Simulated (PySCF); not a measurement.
# AsH3 (arsine): MP2/STO-3G

Aim: the vertical singlet–triplet gap of AsH3 (arsine) at MP2/STO-3G, from 2 runs. The job is set up through a Python script.

The results are computed with PySCF 2.14.0.

10 further runs of the same task are left out: 1 that didn't finish, 9 set aside as unsound or not needed.

### Step 1. The molecule

AsH3: 4 atoms, total charge 0, spin state singlet. As SMILES, `[AsH3]`. The shape is that of a PBE0-D4/def2-TZVP optimisation.

Bond lengths: As1–H2 1.522 Å, As1–H3 1.522 Å, As1–H4 1.522 Å. Angles: H2–As1–H3 92.0°, H2–As1–H4 92.0°, H3–As1–H4 92.0°.

### Step 2. A single-point energy at MP2/STO-3G

input.py

```python
from pyscf import gto, scf, mp

mol = gto.Mole()
mol.atom = '''
As  -0.215800   0.487600  -0.346000
H    0.349900   0.630300   1.059400
H   -1.068000  -0.705500   0.061100
H    0.933900  -0.412500  -0.774500
'''
mol.basis = 'sto-3g'
mol.charge = 0
mol.verbose = 3
mol.max_memory = 1860
mol.build()

mf = scf.RHF(mol)
mf.conv_tol = 1e-10
mf.kernel()
if not mf.converged:
    mf = mf.newton().run(mf.mo_coeff, mf.mo_occ)

pt = mp.MP2(mf, frozen=9).run()
energy = pt.e_tot
print('Final energy', energy)
```

The run is started by

```
OMP_NUM_THREADS=1 python input.py
```

The program printed:

```text
converged SCF energy = -2211.00798932087
E(RMP2) = -2211.04770121759  E_corr = -0.0397118967226996
E(SCS-RMP2) = -2211.05547197661  E_corr = -0.0474826557485188
Final energy -2211.047701217588
```

It took 0.58 s on 1 thread of Arm Neoverse V2, shared host; peak memory 0.11 GiB.

### Step 3. The triplet

start.xyz

```xyz
4
AsH3
As    -0.215800     0.487600    -0.346000
H      0.349900     0.630300     1.059400
H     -1.068000    -0.705500     0.061100
H      0.933900    -0.412500    -0.774500
```

run.py

```python
from pyscf import gto, mp

mol = gto.M(
    atom='start.xyz',
    basis='sto-3g',
    verbose=3,
    max_memory=1860,
    spin=2,
)

hf = mol.UHF()
hf.conv_tol = 1e-10
hf.kernel()
if not hf.converged:
    hf = hf.newton().run(hf.mo_coeff, hf.mo_occ)

pt = mp.MP2(hf, frozen=9).run()
e_final = pt.e_tot
print('E = %.10f Eh' % e_final)
```

The run is started by

```
OMP_NUM_THREADS=1 python run.py
```

The program printed:

```text
WARN: HOMO 0.0657595434229612 >= LUMO -0.496111338213413

converged SCF energy = -2210.68797401687  <S^2> = 2.0130298  2S+1 = 3.008674
E(UMP2) = -2210.71637387429  E_corr = -0.0283998574177566
E(SCS-UMP2) = -2210.72161664564  E_corr = -0.033642628770405
E = -2210.7163738743 Eh
```

Run time: 0.64 s. Hardware: 1 thread of Arm Neoverse V2, shared host; peak memory 0.12 GiB.

### Step 4. Summary of results

Level: MP2/STO-3G, 9 core orbitals frozen.

```
                                                           quantity           value
                                              singlet: total energy  -2211.04770 Eh
                      singlet: dipole moment (Hartree–Fock density)          0.84 D
                       singlet: HOMO energy (Hartree–Fock orbitals)        -7.91 eV
                       singlet: LUMO energy (Hartree–Fock orbitals)        11.10 eV
                     singlet: HOMO–LUMO gap (Hartree–Fock orbitals)        19.01 eV
               singlet: correlation energy (9 core orbitals frozen)       -39.7 mEh
                                              triplet: total energy  -2210.71637 Eh
                      triplet: dipole moment (Hartree–Fock density)          1.73 D
triplet: HOMO energy (Hartree–Fock orbitals) (highest over α and β)         0.76 eV
 triplet: LUMO energy (Hartree–Fock orbitals) (lowest over α and β)         2.57 eV
               triplet: correlation energy (9 core orbitals frozen)       -28.4 mEh
                         triplet: ⟨S²⟩ of the reference determinant           2.013
                   vertical energy of the triplet above the singlet        9.016 eV
```

**Reading.** At this shape the triplet lies 9.02 eV (870 kJ/mol) above the singlet. In a minimal basis such a difference can be off by several eV, whatever the method. Mulliken charges (triplet) of the mean-field density run from -0.18 on H2 to +0.38 on As1; they depend strongly on the basis.
